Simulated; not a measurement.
# Pd3Pt: one candidate structure

Aim: relax Pd3Pt from this start, BiF3 (D0_3) type (Fm-3m, No. 225), and see where it ends.

Program: an electronic-structure code. Level of theory: DFT PBE, scalar-relativistic, plane waves, PAW. These are calculated values, not measurements.

**1. The starting structure**

Symmetry: Fm-3m, No. 225, cubic system. The conventional cell has a = 6.422 Å, b = 6.422 Å, c = 6.422 Å, α = 90.00°, β = 90.00°, γ = 90.00°. Around Pd (site symmetry m-3m) lie 8 Pd at 2.78 Å. Pd (site symmetry -43m) is surrounded by 4 Pd at 2.78 Å and 4 Pt at 2.78 Å. Around Pt (site symmetry m-3m) lie 8 Pd at 2.78 Å.

Structure file:

```xyz
4
Lattice="0.0000 3.2109 3.2109 3.2109 0.0000 3.2109 3.2109 3.2109 0.0000" Properties=species:S:1:pos:R:3 pbc="T T T"
Pd    3.2109    3.2109    3.2109
Pd    1.6054    1.6054    1.6054
Pd    4.8163    4.8163    4.8163
Pt    0.0000    0.0000    0.0000
```

(A quick probe on a coarse mesh, which set the mesh and smearing, is not shown.)

**3. Rough relaxation on the coarse mesh**

File input.yaml:

```yaml
crystal:
  lattice:
    - [0.0, 3.2108993034, 3.2108993034]
    - [3.2108993034, 0.0, 3.2108993034]
    - [3.2108993034, 3.2108993034, 0.0]
  atoms:
    - { symbol: Pd, position: [0.5, 0.5, 0.5] }
    - { symbol: Pd, position: [0.25, 0.25, 0.25] }
    - { symbol: Pd, position: [0.75, 0.75, 0.75] }
    - { symbol: Pt, position: [0.0, 0.0, 0.0] }
basis:
  ecutwfc: 420
kpoints:
  mp_grid: { grid: [6, 6, 6] }
hamiltonian:
  xc: pbe
scf:
  occupations: { method: gaussian, width: 0.1 }
  lower_state_search: "off"
output:
  forces: true
  stress: true
  eigenvalues: true
relax:
  adjacent_minimum: "off"
  f_tol: 0.04
  max_steps: 70
  cell: { stress_tol: 0.4 }
```

Started as:

```console
> dft run input.yaml --threads 1 --pin off --max-ram 2560MiB --backend cpu --events-out ev --progress --plain --runs-dir out
```

Further runs follow: the relaxation.

What does the calculation give?

As calculated:

Formation energies count from the elements, computed with the same settings in runs not shown here.

```
                          quantity                                                                      value
               cell (conventional)  a = 6.283 Å, b = 6.283 Å, c = 6.283 Å, α = 90.00°, β = 90.00°, γ = 90.00°
                       space group                                                            Fm-3m (No. 225)
                            volume                                                              15.50 Å³/atom
                   gap on the mesh                                                               none (metal)
formation energy from the elements                                                             +0.050 eV/atom
```

What this shows: The space group stayed Fm-3m, and from the first guess the volume went from 16.55 to 15.50 Å³/atom. The formation energy of +0.05 eV/atom is positive, so the elements lie lower than this structure; another structure of the compound can lie lower. Spin-orbit coupling is left out for Pt.

Wall-clock times with 4 atoms in the input: PBE single point, 2.4 s; PBE cell relaxation (2 runs), 14 to 41 s each. They ran on one thread of Arm Neoverse V1. The times give a sense of scale, and aren't a controlled comparison. The hosts were shared, so the times are rough. The program was a development build.
